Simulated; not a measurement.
**CuBiSO: the cell at several levels of theory**

How does the equilibrium cell of CuBiSO in the database structure depend on the functional? It is relaxed with PBE-D3(BJ), r2SCAN+rVV10 and PBE-D4.

Program: an electronic-structure code. PAW datasets, plane waves, zero pressure. The values are computed, spin-unpolarised, and not measurements.

### Step 1. Starting point

The symmetry is P4/nmm (No. 129, tetragonal); conventional cell a = 3.868 Å, c = 8.559 Å, 16.01 Å³ an atom. Cu has 4 S at 2.43 Å and 4 Cu at 2.74 Å; Bi has 4 O at 2.27 Å; S has 4 Cu at 2.43 Å; O has 4 Bi at 2.27 Å.

Structure file:

```
CELL_PARAMETERS angstrom
3.86800 0.00000 0.00000
0.00000 3.86800 0.00000
0.00000 0.00000 8.55900
ATOMIC_POSITIONS crystal
Cu 0.00000 0.00000 0.50000
Cu 0.50000 0.50000 0.50000
Bi 0.00000 0.50000 0.86018
Bi 0.50000 0.00000 0.13982
S 0.50000 0.00000 0.67282
S 0.00000 0.50000 0.32718
O 0.50000 0.50000 0.00000
O 0.00000 0.00000 0.00000
```

### Step 2. PBE-D3(BJ): cell and atoms

input.yaml reads:

```yaml
crystal:
  lattice:
    - [3.868, 0.0, 0.0]
    - [0.0, 3.868, 0.0]
    - [0.0, 0.0, 8.559]
  atoms:
    - { symbol: Cu, position: [0.0, 0.0, 0.5] }
    - { symbol: Cu, position: [0.5, 0.5, 0.5] }
    - { symbol: Bi, position: [0.0, 0.5, 0.860179] }
    - { symbol: Bi, position: [0.5, 0.0, 0.139821] }
    - { symbol: S, position: [0.5, 0.0, 0.672824] }
    - { symbol: S, position: [0.0, 0.5, 0.327176] }
    - { symbol: O, position: [0.5, 0.5, 0.0] }
    - { symbol: O, position: [0.0, 0.0, 0.0] }
kpoints:
  mp_grid: { grid: [6, 6, 4] }
hamiltonian:
  xc: pbe
  dispersion: d3bj
scf:
  occupations: { method: fermi_dirac, width: 0.02 }
relax:
  f_tol: 0.005
  cell: {}
```

Launch:

```bash
$ dft run input.yaml --threads 4 --pin off --max-ram 9216MiB --backend cpu --events-out ev --progress --plain --runs-dir out
```

What it wrote:

```text
Warning: RAYON_NUM_THREADS=4 ignored (pool sized by the plan → 4); use --threads N
Engine: dft, x86_64-unknown-linux-gnu
Pseudopotentials: kind: paw
Pseudopotential: Cu, paw, valence charge 19, recommended cutoff 420 eV (normal), Cu.paw
Pseudopotential: Bi, paw, valence charge 15, recommended cutoff 420 eV (normal), Bi.paw
Pseudopotential: S, paw, valence charge 6, recommended cutoff 420 eV (normal), S.paw
Pseudopotential: O, paw, valence charge 6, recommended cutoff 420 eV (normal), O.paw
Functional definition: PBE
  parameter kappa = 0.804
  parameter beta = 0.06672455060314922
  exchange = pbe_x(kappa = kappa, mu = beta*pi^2/3)
  correlation = pbe_c(beta = beta)
Crystal: 8 atoms, lattice volume = 128.055 Å³
Basis set: ecut = 420 eV, 2509 PW (Γ), exchange–correlation on 54×54×120 points (8 copies of the dense FFT grid, shifted against one another)
Bands: 56, of which v1, the nominal top of the filled ones, is band 46 counted from 1 (45 counted from 0)
Symmetry: 16 space group operations
Space group: P4/nmm (ITA 129), of the structure as read, at distance tolerance 5.0e-5 Å
k-points: 30 of 144
Non-local potential: Cu, projectors of the file, l = 0: 3, l = 1: 2, l = 2: 3, l = 3: 1
Non-local potential: Bi, projectors of the file, l = 0: 2, l = 1: 2, l = 2: 2, l = 3: 2
Non-local potential: S, projectors of the file, l = 0: 2, l = 1: 2, l = 2: 2
Non-local potential: O, projectors of the file, l = 0: 2, l = 1: 2, l = 2: 1
PAW form: soft (Blöchl's): semilocal exchange-correlation on the pseudo side does not see the compensation charge
PAW one-centre angular grid: Cu, 590 points (default); XC on 64 Gauss nodes
PAW one-centre angular grid: Bi, 590 points (default); XC on 64 Gauss nodes
PAW one-centre angular grid: S, 110 points (default); XC on 64 Gauss nodes
PAW one-centre angular grid: O, 110 points (default); XC on 64 Gauss nodes
Initial density: superposition of atomic densities (neutral atoms: chi_scale 0, normalization atom), corrected by the library's trained network
Initial wavefunctions: pseudopotential atomic-orbital guess
Functional: x = pbe(κ = 0.804, μ = 0.2195149727645171), c = pbe(β = 0.06672455060314922)
SCF iter   1: F=—  HF=-40985.681552 eV  |F-HF|=—  |Δ(HF+E_count)|=         —  Δρ=3.48e-3  dr2=1.31e-2  ethr=1.77e-3  ⟨swp⟩=6.1  Hψ=6398  notcnv=0
preconditioner: auto → Resta (q_TF=auto, 2.582 Å⁻¹)  ε∞=5.0  [insulator: Δε(μ)=0.220 eV  Ē_g=14.337 eV  σ=0.020 eV  W_gap=0.99  n_scr=38 (ndim 8)  ℏωp=28.6 eV  f_vac=0.000  D(μ)=0.01/eV (n_scr^D=0)  ε∞_Penn≈5.0]
SCF iter   2: F=—  HF=-40985.681277 eV  |F-HF|=—  |Δ(HF+E_count)|=   2.74e-4  Δρ=1.41e-3  dr2=2.58e-3  ethr=1.43e-5  ⟨swp⟩=2.1  Hψ=2960  notcnv=0  defer=98
SCF iter   3: F=—  HF=-40985.681112 eV  |F-HF|=—  |Δ(HF+E_count)|=   1.66e-4  Δρ=9.00e-4  dr2=7.92e-4  ethr=2.80e-6  ⟨swp⟩=2.2  Hψ=2544  notcnv=0  defer=98
SCF iter   4: F=—  HF=-40985.680996 eV  |F-HF|=—  |Δ(HF+E_count)|=   1.16e-4  Δρ=1.70e-4  dr2=2.57e-5  ethr=8.61e-7  ⟨swp⟩=2.0  Hψ=2068  notcnv=0  defer=98
SCF iter   5: F=—  HF=-40985.680923 eV  |F-HF|=—  |Δ(HF+E_count)|=   7.31e-5  Δρ=5.73e-5  dr2=5.80e-6  ethr=2.79e-8  ⟨swp⟩=2.0  Hψ=2446  notcnv=0  defer=98
SCF iter   6: F=—  HF=-40985.680923 eV  |F-HF|=—  |Δ(HF+E_count)|=   1.87e-8  Δρ=2.73e-5  dr2=8.57e-7  ethr=6.30e-9  ⟨swp⟩=1.3  Hψ=1699  notcnv=0  defer=98
SCF iter   7: F=-40985.680923 eV  HF=-40985.680923 eV  |F-HF|=7.28e-10  |Δ(HF+E_count)|=   4.12e-8  Δρ=2.90e-6  dr2=1.27e-8  ethr=1.09e-10  ⟨swp⟩=4.0  Hψ=6755  notcnv=0
SCF 1 converged in 7 iterations: F = -40985.680923 eV  dr2 = 1.27e-8
relax step   1: F+E_penalty+E_count = -40985.68092289 eV  Δ(F+E_penalty+E_count) = +0.000e0 eV  max|allowed force component| = 1.720e0 eV/Å  Δτ_max = 0.0000 Å  P = +0.804 GPa  Ω = 128.055 Å³  (7 SCF iters, dr2 threshold 1.00e-7 eV, accepted)
Crystal: 8 atoms, lattice volume = 123.593 Å³
Basis set: ecut = 420 eV, 2405 PW (Γ), exchange–correlation on 54×54×120 points (8 copies of the dense FFT grid, shifted against one another)
Initial density: handed on by an earlier stage of this run
Initial wavefunctions: those handed on with the density
iter 1 solved again at ethr=1.84e-4 eV; its pass at ethr=3.10e-3 eV (dr2=1.69e-1 eV) is discarded
SCF iter   1: F=—  HF=-40985.719960 eV  |F-HF|=—  |Δ(HF+E_count)|=         —  Δρ=1.40e-2  dr2=1.71e-1  ethr=1.84e-4  ⟨swp⟩=2.2  Hψ=7954  notcnv=0
preconditioner: auto → Resta (q_TF=auto, 2.597 Å⁻¹)  ε∞=5.2  [insulator: Δε(μ)=1.055 eV  Ē_g=14.209 eV  σ=0.020 eV  W_gap=1.00  n_scr=38 (ndim 8)  ℏωp=29.1 eV  f_vac=0.003  D(μ)=0.00/eV (n_scr^D=0)  ε∞_Penn≈5.2]
SCF iter   2: F=—  HF=-40985.697959 eV  |F-HF|=—  |Δ(HF+E_count)|=   2.20e-2  Δρ=6.87e-3  dr2=5.79e-2  ethr=1.84e-4  ⟨swp⟩=3.0  Hψ=3067  notcnv=0
SCF iter   3: F=—  HF=-40985.692935 eV  |F-HF|=—  |Δ(HF+E_count)|=   5.02e-3  Δρ=4.45e-3  dr2=1.97e-2  ethr=6.30e-5  ⟨swp⟩=2.8  Hψ=3008  notcnv=0
SCF iter   4: F=—  HF=-40985.689275 eV  |F-HF|=—  |Δ(HF+E_count)|=   3.66e-3  Δρ=8.86e-4  dr2=1.43e-3  ethr=2.14e-5  ⟨swp⟩=2.0  Hψ=2495  notcnv=0  defer=14
SCF iter   5: F=—  HF=-40985.689318 eV  |F-HF|=—  |Δ(HF+E_count)|=   4.29e-5  Δρ=2.39e-4  dr2=6.43e-5  ethr=1.56e-6  ⟨swp⟩=2.5  Hψ=2845  notcnv=0  defer=16
SCF iter   6: F=—  HF=-40985.689232 eV  |F-HF|=—  |Δ(HF+E_count)|=   8.58e-5  Δρ=4.85e-5  dr2=2.87e-6  ethr=6.98e-8  ⟨swp⟩=2.0  Hψ=2442  notcnv=0  defer=16
SCF iter   7: F=-40985.689234 eV  HF=-40985.689234 eV  |F-HF|=5.45e-8  |Δ(HF+E_count)|=   1.91e-6  Δρ=9.35e-6  dr2=1.26e-7  ethr=8.70e-10  ⟨swp⟩=5.0  Hψ=6119  notcnv=0
SCF 2 converged in 7 iterations: F = -40985.689234 eV  dr2 = 1.26e-7
relax step   2: F+E_penalty+E_count = -40985.68923420 eV  Δ(F+E_penalty+E_count) = -8.311e-3 eV  max|allowed force component| = 1.699e0 eV/Å  Δτ_max = 0.1947 Å  P = -0.578 GPa  Ω = 123.593 Å³  energy of the carried Pulay correction = +7.006e-3 eV  (7 SCF iters, dr2 threshold 8.00e-7 eV, accepted)
Crystal: 8 atoms, lattice volume = 126.733 Å³
Basis set: ecut = 420 eV, 2469 PW (Γ), exchange–correlation on 54×54×120 points (8 copies of the dense FFT grid, shifted against one another)
iter 1 solved again at ethr=4.97e-5 eV; its pass at ethr=3.10e-3 eV (dr2=4.57e-2 eV) is discarded
SCF iter   1: F=—  HF=-40985.876694 eV  |F-HF|=—  |Δ(HF+E_count)|=         —  Δρ=7.07e-3  dr2=4.57e-2  ethr=4.97e-5  ⟨swp⟩=2.9  Hψ=8205  notcnv=0
preconditioner: auto → Resta (q_TF=auto, 2.586 Å⁻¹)  ε∞=5.1  [insulator: Δε(μ)=0.734 eV  Ē_g=14.277 eV  σ=0.020 eV  W_gap=1.00  n_scr=38 (ndim 8)  ℏωp=28.8 eV  f_vac=0.000  D(μ)=0.00/eV (n_scr^D=0)  ε∞_Penn≈5.1]
SCF iter   2: F=—  HF=-40985.869151 eV  |F-HF|=—  |Δ(HF+E_count)|=   7.54e-3  Δρ=3.45e-3  dr2=1.48e-2  ethr=4.97e-5  ⟨swp⟩=3.0  Hψ=3114  notcnv=0
SCF iter   3: F=—  HF=-40985.867131 eV  |F-HF|=—  |Δ(HF+E_count)|=   2.02e-3  Δρ=2.14e-3  dr2=4.60e-3  ethr=1.61e-5  ⟨swp⟩=2.8  Hψ=3186  notcnv=0
SCF iter   4: F=—  HF=-40985.866199 eV  |F-HF|=—  |Δ(HF+E_count)|=   9.32e-4  Δρ=4.78e-4  dr2=3.46e-4  ethr=5.00e-6  ⟨swp⟩=2.1  Hψ=2514  notcnv=0
SCF iter   5: F=—  HF=-40985.866200 eV  |F-HF|=—  |Δ(HF+E_count)|=   1.30e-6  Δρ=1.29e-4  dr2=2.02e-5  ethr=3.77e-7  ⟨swp⟩=2.5  Hψ=2644  notcnv=0
SCF iter   6: F=-40985.866206 eV  HF=-40985.866206 eV  |F-HF|=2.00e-7  |Δ(HF+E_count)|=   5.47e-6  Δρ=2.47e-5  dr2=7.50e-7  ethr=8.70e-10  ⟨swp⟩=3.8  Hψ=6948  notcnv=0
SCF 3 converged in 6 iterations: F = -40985.866206 eV  dr2 = 7.50e-7
relax step   3: F+E_penalty+E_count = -40985.86620581 eV  Δ(F+E_penalty+E_count) = -1.770e-1 eV  max|allowed force component| = 2.662e-1 eV/Å  Δτ_max = 0.0962 Å  P = -0.858 GPa  Ω = 126.733 Å³  energy of the carried Pulay correction = +2.049e-3 eV  (6 SCF iters, dr2 threshold 8.00e-7 eV, accepted)
Crystal: 8 atoms, lattice volume = 126.461 Å³
iter 1 solved again at ethr=1.84e-6 eV; its pass at ethr=3.10e-3 eV (dr2=1.70e-3 eV) is discarded
SCF iter   1: F=—  HF=-40985.873812 eV  |F-HF|=—  |Δ(HF+E_count)|=         —  Δρ=7.82e-4  dr2=1.75e-3  ethr=1.84e-6  ⟨swp⟩=2.0  Hψ=6089  notcnv=0
preconditioner: auto → Resta (q_TF=auto, 2.587 Å⁻¹)  ε∞=5.1  [insulator: Δε(μ)=0.648 eV  Ē_g=14.285 eV  σ=0.020 eV  W_gap=1.00  n_scr=38 (ndim 8)  ℏωp=28.8 eV  f_vac=0.000  D(μ)=0.00/eV (n_scr^D=0)  ε∞_Penn≈5.1]
SCF iter   2: F=—  HF=-40985.873552 eV  |F-HF|=—  |Δ(HF+E_count)|=   2.59e-4  Δρ=2.86e-4  dr2=4.71e-4  ethr=1.84e-6  ⟨swp⟩=2.0  Hψ=1972  notcnv=0
SCF iter   3: F=—  HF=-40985.873511 eV  |F-HF|=—  |Δ(HF+E_count)|=   4.16e-5  Δρ=2.31e-4  dr2=7.07e-5  ethr=5.12e-7  ⟨swp⟩=2.0  Hψ=1999  notcnv=0
SCF iter   4: F=—  HF=-40985.873494 eV  |F-HF|=—  |Δ(HF+E_count)|=   1.73e-5  Δρ=5.71e-5  dr2=4.94e-6  ethr=7.68e-8  ⟨swp⟩=2.0  Hψ=2210  notcnv=0
iter 5 did not close the SCF: its close was put off for the readings that it lacked (scf_convergence_deferred on its scf_iter line)
SCF iter   5: F=-40985.873493 eV  HF=-40985.873493 eV  |F-HF|=9.33e-8  |Δ(HF+E_count)|=   5.27e-7  Δρ=1.05e-5  dr2=1.80e-7  ethr=5.37e-9  ⟨swp⟩=2.2  Hψ=2473  notcnv=0
SCF iter   6: F=-40985.873493 eV  HF=-40985.873493 eV  |F-HF|=1.80e-9  |Δ(HF+E_count)|=   2.09e-8  Δρ=3.06e-6  dr2=1.37e-8  ethr=1.96e-10  ⟨swp⟩=2.9  Hψ=5070  notcnv=0
SCF 4 converged in 6 iterations: F = -40985.873493 eV  dr2 = 1.37e-8
relax step   4: F+E_penalty+E_count = -40985.87349300 eV  Δ(F+E_penalty+E_count) = -7.287e-3 eV  max|allowed force component| = 1.280e-1 eV/Å  Δτ_max = 0.0148 Å  P = -0.444 GPa  Ω = 126.461 Å³  energy of the carried Pulay correction = +2.475e-3 eV  (6 SCF iters, dr2 threshold 8.00e-7 eV, accepted)
Crystal: 8 atoms, lattice volume = 125.839 Å³
Basis set: ecut = 420 eV, 2461 PW (Γ), exchange–correlation on 54×54×120 points (8 copies of the dense FFT grid, shifted against one another)
iter 1 solved again at ethr=2.88e-6 eV; its pass at ethr=3.10e-3 eV (dr2=2.65e-3 eV) is discarded
SCF iter   1: F=—  HF=-40985.877644 eV  |F-HF|=—  |Δ(HF+E_count)|=         —  Δρ=1.04e-3  dr2=2.79e-3  ethr=2.88e-6  ⟨swp⟩=2.8  Hψ=7374  notcnv=0
preconditioner: auto → Resta (q_TF=auto, 2.590 Å⁻¹)  ε∞=5.1  [insulator: Δε(μ)=0.649 eV  Ē_g=14.320 eV  σ=0.020 eV  W_gap=1.00  n_scr=38 (ndim 8)  ℏωp=28.9 eV  f_vac=0.000  D(μ)=0.00/eV (n_scr^D=0)  ε∞_Penn≈5.1]
SCF iter   2: F=—  HF=-40985.877227 eV  |F-HF|=—  |Δ(HF+E_count)|=   4.17e-4  Δρ=3.64e-4  dr2=6.69e-4  ethr=2.88e-6  ⟨swp⟩=2.0  Hψ=2014  notcnv=0
SCF iter   3: F=—  HF=-40985.877164 eV  |F-HF|=—  |Δ(HF+E_count)|=   6.26e-5  Δρ=2.99e-4  dr2=1.20e-4  ethr=7.27e-7  ⟨swp⟩=2.0  Hψ=2007  notcnv=0
SCF iter   4: F=—  HF=-40985.877136 eV  |F-HF|=—  |Δ(HF+E_count)|=   2.87e-5  Δρ=6.98e-5  dr2=8.56e-6  ethr=1.30e-7  ⟨swp⟩=2.0  Hψ=2645  notcnv=0
iter 5 did not close the SCF: its close was put off for the readings that it lacked (scf_convergence_deferred on its scf_iter line)
SCF iter   5: F=-40985.877135 eV  HF=-40985.877135 eV  |F-HF|=1.65e-7  |Δ(HF+E_count)|=   8.45e-7  Δρ=1.61e-5  dr2=3.23e-7  ethr=9.30e-9  ⟨swp⟩=2.3  Hψ=2323  notcnv=0
SCF iter   6: F=-40985.877135 eV  HF=-40985.877135 eV  |F-HF|=2.17e-9  |Δ(HF+E_count)|=   3.45e-8  Δρ=3.40e-6  dr2=1.73e-8  ethr=3.51e-10  ⟨swp⟩=2.3  Hψ=5548  notcnv=0
SCF 5 converged in 6 iterations: F = -40985.877135 eV  dr2 = 1.73e-8
relax step   5: F+E_penalty+E_count = -40985.87713486 eV  Δ(F+E_penalty+E_count) = -3.642e-3 eV  max|allowed force component| = 1.371e-2 eV/Å  Δτ_max = 0.0121 Å  P = +0.134 GPa  Ω = 125.839 Å³  energy of the carried Pulay correction = +3.448e-3 eV  (6 SCF iters, dr2 threshold 8.00e-7 eV, accepted)
Crystal: 8 atoms, lattice volume = 125.923 Å³
iter 1 solved again at ethr=3.97e-8 eV; its pass at ethr=3.10e-3 eV (dr2=3.65e-5 eV) is discarded
SCF iter   1: F=—  HF=-40985.877058 eV  |F-HF|=—  |Δ(HF+E_count)|=         —  Δρ=7.12e-5  dr2=3.35e-5  ethr=3.97e-8  ⟨swp⟩=2.2  Hψ=6538  notcnv=0
preconditioner: auto → Resta (q_TF=auto, 2.589 Å⁻¹)  ε∞=5.1  [insulator: Δε(μ)=0.632 eV  Ē_g=14.320 eV  σ=0.020 eV  W_gap=1.00  n_scr=38 (ndim 8)  ℏωp=28.8 eV  f_vac=0.000  D(μ)=0.00/eV (n_scr^D=0)  ε∞_Penn≈5.1]
SCF iter   2: F=—  HF=-40985.877101 eV  |F-HF|=—  |Δ(HF+E_count)|=   4.29e-5  Δρ=4.55e-5  dr2=1.04e-5  ethr=3.64e-8  ⟨swp⟩=1.0  Hψ=1680  notcnv=0
SCF iter   3: F=—  HF=-40985.877099 eV  |F-HF|=—  |Δ(HF+E_count)|=   1.34e-6  Δρ=4.35e-5  dr2=1.74e-6  ethr=1.13e-8  ⟨swp⟩=2.0  Hψ=2009  notcnv=0
SCF iter   4: F=—  HF=-40985.877099 eV  |F-HF|=—  |Δ(HF+E_count)|=   5.41e-7  Δρ=1.01e-5  dr2=1.68e-7  ethr=1.89e-9  ⟨swp⟩=2.0  Hψ=3051  notcnv=0
iter 5 did not close the SCF: its close was put off for the readings that it lacked (scf_convergence_deferred on its scf_iter line)
SCF iter   5: F=-40985.877099 eV  HF=-40985.877099 eV  |F-HF|=3.64e-10  |Δ(HF+E_count)|=   1.59e-9  Δρ=3.12e-6  dr2=9.30e-9  ethr=1.82e-10  ⟨swp⟩=2.1  Hψ=2147  notcnv=0
SCF iter   6: F=-40985.877099 eV  HF=-40985.877099 eV  |F-HF|=1.96e-10  |Δ(HF+E_count)|=   2.50e-9  Δρ=7.30e-7  dr2=5.71e-10  ethr=1.01e-11  ⟨swp⟩=2.0  Hψ=4983  notcnv=0
SCF 6 converged in 6 iterations: F = -40985.877099 eV  dr2 = 5.71e-10
relax step   6: F+E_penalty+E_count = -40985.87709886 eV  Δ(F+E_penalty+E_count) = +3.600e-5 eV  max|allowed force component| = 1.343e-3 eV/Å  Δτ_max = 0.0008 Å  P = +0.046 GPa  Ω = 125.923 Å³  energy of the carried Pulay correction = +3.317e-3 eV  (6 SCF iters, dr2 threshold 7.80e-8 eV, accepted)
Crystal: 8 atoms, lattice volume = 125.956 Å³
iter 1 solved again at ethr=1.26e-8 eV; its pass at ethr=3.10e-3 eV (dr2=1.16e-5 eV) is discarded
SCF iter   1: F=—  HF=-40985.877030 eV  |F-HF|=—  |Δ(HF+E_count)|=         —  Δρ=7.16e-5  dr2=9.25e-6  ethr=1.26e-8  ⟨swp⟩=3.0  Hψ=7661  notcnv=0
preconditioner: auto → Resta (q_TF=auto, 2.589 Å⁻¹)  ε∞=5.1  [insulator: Δε(μ)=0.629 eV  Ē_g=14.318 eV  σ=0.020 eV  W_gap=1.00  n_scr=38 (ndim 8)  ℏωp=28.8 eV  f_vac=0.000  D(μ)=0.00/eV (n_scr^D=0)  ε∞_Penn≈5.1]
SCF iter   2: F=—  HF=-40985.877077 eV  |F-HF|=—  |Δ(HF+E_count)|=   4.69e-5  Δρ=3.70e-5  dr2=2.68e-6  ethr=1.01e-8  ⟨swp⟩=1.7  Hψ=2459  notcnv=0
SCF iter   3: F=—  HF=-40985.877077 eV  |F-HF|=—  |Δ(HF+E_count)|=   1.10e-7  Δρ=2.25e-5  dr2=4.36e-7  ethr=2.92e-9  ⟨swp⟩=2.9  Hψ=2777  notcnv=0
SCF iter   4: F=—  HF=-40985.877077 eV  |F-HF|=—  |Δ(HF+E_count)|=   8.92e-8  Δρ=7.01e-6  dr2=5.40e-8  ethr=4.74e-10  ⟨swp⟩=2.0  Hψ=3000  notcnv=0
iter 5 did not close the SCF: its close was put off for the readings that it lacked (scf_convergence_deferred on its scf_iter line)
SCF iter   5: F=-40985.877077 eV  HF=-40985.877077 eV  |F-HF|=7.35e-10  |Δ(HF+E_count)|=   9.23e-9  Δρ=1.39e-6  dr2=1.99e-9  ethr=5.87e-11  ⟨swp⟩=2.7  Hψ=2785  notcnv=0
SCF iter   6: F=-40985.877077 eV  HF=-40985.877077 eV  |F-HF|=7.28e-11  |Δ(HF+E_count)|=   1.04e-9  Δρ=2.95e-7  dr2=9.92e-11  ethr=2.16e-12  ⟨swp⟩=1.9  Hψ=5015  notcnv=0
SCF 7 converged in 6 iterations: F = -40985.877077 eV  dr2 = 9.92e-11
relax step   7: F+E_penalty+E_count = -40985.87707691 eV  Δ(F+E_penalty+E_count) = +2.195e-5 eV  max|allowed force component| = 9.765e-4 eV/Å  Δτ_max = 0.0002 Å  P = +0.001 GPa  Ω = 125.956 Å³  energy of the carried Pulay correction = +3.266e-3 eV  (6 SCF iters, dr2 threshold 1.30e-8 eV, accepted)
Initial wavefunctions: pseudopotential atomic-orbital guess (no wavefunctions were taken with the density)
iter 1 solved again at ethr=1.72e-7 eV; its pass at ethr=3.10e-3 eV (dr2=1.58e-4 eV) is discarded
SCF iter   1: F=—  HF=-40985.874082 eV  |F-HF|=—  |Δ(HF+E_count)|=         —  Δρ=7.93e-5  dr2=1.27e-6  ethr=1.72e-7  ⟨swp⟩=3.4  Hψ=11159  notcnv=0
preconditioner: auto → Resta (q_TF=auto, 2.589 Å⁻¹)  ε∞=5.1  [insulator: Δε(μ)=0.630 eV  Ē_g=14.318 eV  σ=0.020 eV  W_gap=1.00  n_scr=38 (ndim 8)  ℏωp=28.8 eV  f_vac=0.000  D(μ)=0.00/eV (n_scr^D=0)  ε∞_Penn≈5.1]
SCF iter   2: F=—  HF=-40985.874162 eV  |F-HF|=—  |Δ(HF+E_count)|=   7.97e-5  Δρ=4.20e-5  dr2=5.11e-7  ethr=1.38e-9  ⟨swp⟩=2.0  Hψ=2767  notcnv=0
SCF iter   3: F=—  HF=-40985.874162 eV  |F-HF|=—  |Δ(HF+E_count)|=   5.39e-7  Δρ=1.33e-5  dr2=5.46e-8  ethr=5.56e-10  ⟨swp⟩=2.0  Hψ=2520  notcnv=0
SCF iter   4: F=—  HF=-40985.874162 eV  |F-HF|=—  |Δ(HF+E_count)|=   1.70e-8  Δρ=2.97e-6  dr2=5.04e-9  ethr=5.94e-11  ⟨swp⟩=2.0  Hψ=3060  notcnv=0
SCF iter   5: F=—  HF=-40985.874162 eV  |F-HF|=—  |Δ(HF+E_count)|=   1.56e-9  Δρ=7.11e-7  dr2=1.37e-10  ethr=5.48e-12  ⟨swp⟩=2.0  Hψ=2237  notcnv=0
SCF iter   6: F=-40985.874162 eV  HF=-40985.874162 eV  |F-HF|=2.91e-11  |Δ(HF+E_count)|=  3.06e-10  Δρ=1.29e-7  dr2=7.97e-12  ethr=1.00e-12  ⟨swp⟩=4.6  Hψ=5687  notcnv=0
SCF 8 converged in 6 iterations: F = -40985.874162 eV  dr2 = 7.97e-12
relax step   8: F+E_penalty+E_count = -40985.87416244 eV  Δ(F+E_penalty+E_count) = +2.914e-3 eV  max|allowed force component| = 9.743e-4 eV/Å  Δτ_max = 0.0000 Å  P = -0.033 GPa  Ω = 125.956 Å³  stress off target by 4.35e-2 GPa  SCF on the basis re-selected at this cell (its energy is not comparable with the rows above)  (6 SCF iters)
basis re-selected at this cell: Δ(F+E_penalty+E_count) = +2.914e-3 eV, ΔP = -0.034 GPa vs the last step (what re-selecting the basis moved, of the pressure what is left beyond the Pulay correction that the steps carried, after the strain that the cell walked since its last selection, with what the two solves' SCF thresholds leave and, on support functions, any second-order correction that the steps lacked; it is no measure of the basis error at this ecutwfc). This SCF's stress stands 4.35e-2 GPa from its target on what of the cell is left free (relax.cell.stress_tol is 5.00e-2 GPa) and its largest allowed force component is 9.74e-4 eV/Å (relax.f_tol is 5.00e-3 eV/Å): within both
SCF converged after 6 iterations
Free energy (F): -40985.874162 eV
Harris-Foulkes:  -40985.874162 eV  (|F-HF|=2.91e-11)
Internal energy: -40985.874162 eV  (E = F + TS)
E sigma→0 (E₀):  -40985.874162 eV
Fermi energy:    12.678861 eV
--- Per-component energies (eV) ---
  E_band       = -924.012841
  E_kinetic    = 1770.237053
  E_local      = -14896.422820  (includes V_loc(G=0)·N_el)
  E_nonlocal   = 2078.577273
  E_hartree    = 6296.865110
  E_xc         = -825.667904
  E_vxc        = -885.460723  (∫ρ·V_xc dr)
  E_paw        = -26183.176358  (= ΣΔE_a)
  E_vpaw       = -1584.678052  (= ΣTr[D̂ρ^β])
  E_aug_tail   = 0.004543  (compensation charges beyond the density's cutoff)
  E_ewald      = -9223.185298
  E_disp       = -3.105762  (pairwise vdW)
  E_smearing   = -0.000000  (= −TS)
  E_closure    = 0.000000  (closes the sum)
  Σ components = -40985.874162   (vs F -40985.874162, Δ=0.00e0)
--- Forces (eV/Å), atoms counted from 1 ---
  atom   1  Cu     0.00000000     0.00000000     0.00000000
  atom   2  Cu     0.00000000     0.00000000    -0.00000000
  atom   3  Bi     0.00000000     0.00000000    -0.00004969
  atom   4  Bi     0.00000000     0.00000000     0.00004969
  atom   5  S      0.00000000     0.00000000    -0.00097429
  atom   6  S      0.00000000     0.00000000     0.00097429
  atom   7  O      0.00000000     0.00000000     0.00000000
  atom   8  O      0.00000000     0.00000000     0.00000000
  max |Σ_I F_I| component: 1.38e-17 eV/Å
--- Stress (GPa, compression-positive) ---
       -0.027718       0.000000       0.000000
        0.000000      -0.027718       0.000000
        0.000000       0.000000      -0.043456
  P = ⅓ Tr σ = -0.0330 GPa (-0.330 kbar)
--- Relaxed structure (7 steps of the walk, 7 accepted, 1 SCFs on fresh bases) ---
  F+E_penalty+E_count = -40985.87416244 eV   max|allowed force component| = 9.743e-4 eV/Å   (the final SCF, on the basis selected at the relaxed cell)
  cell:  # Å, volume = 125.9555 Å³
    - [3.8556575679975675, 5.172847513182164e-34, 0.0]
    - [5.172847513182164e-34, 3.8556575679975675, 0.0]
    - [0.0, 0.0, 8.472671162544346]
  atoms:
    - { symbol: Cu, position: [-2.1307202669299955e-34, -6.418417965193049e-36, 0.5] }
    - { symbol: Cu, position: [0.5, 0.5, 0.5] }
    - { symbol: Bi, position: [2.4992930561433533e-35, 0.5, 0.8480847185543887] }
    - { symbol: Bi, position: [0.5, 2.2075467849982143e-35, 0.15191528144561128] }
    - { symbol: S, position: [0.5, -3.598204010790051e-36, 0.6663683739281111] }
    - { symbol: S, position: [2.2269965364078912e-35, 0.5, 0.33363162607188895] }
    - { symbol: O, position: [0.5, 0.5, 2.3415946353288553e-34] }
    - { symbol: O, position: [1.0045796603097607e-34, -1.5754298641837482e-35, 1.1602495940818653e-34] }
```

Wall time 11 s (4 threads of AMD EPYC 9R45 (Zen 5), shared host); peak memory 0.65 GiB.

The steps:

```csv
step,energy change (meV/atom),largest force (eV/Å),pressure (GPa),volume (Å³/atom)
1,0.0,1.7205,0.80,16.007
2,-1.0,1.6994,-0.58,15.449
3,-23.2,0.2662,-0.86,15.842
4,-24.1,0.1280,-0.44,15.808
5,-24.5,0.0137,0.13,15.730
6,-24.5,0.0013,0.05,15.740
7,-24.5,0.0010,0.00,15.744
8,-24.2,0.0010,-0.03,15.744
```

Step 8 solves the same cell on a plane-wave basis chosen anew, so the energy can jump there without a move.

The table lists every geometry solved, with passes on a fresh basis, whose energies don't compare exactly with the rows above.

|  | before | after | change |
| --- | --- | --- | --- |
| a (Å) | 3.868 | 3.856 | -0.32 % |
| c (Å) | 8.559 | 8.473 | -1.01 % |
| volume (Å³/atom) | 16.007 | 15.744 | -1.64 % |
| shortest distance (Å) | 2.274 | 2.318 | +1.92 % |
| space group | P4/nmm | P4/nmm | same |

[end of part 1 of 2]
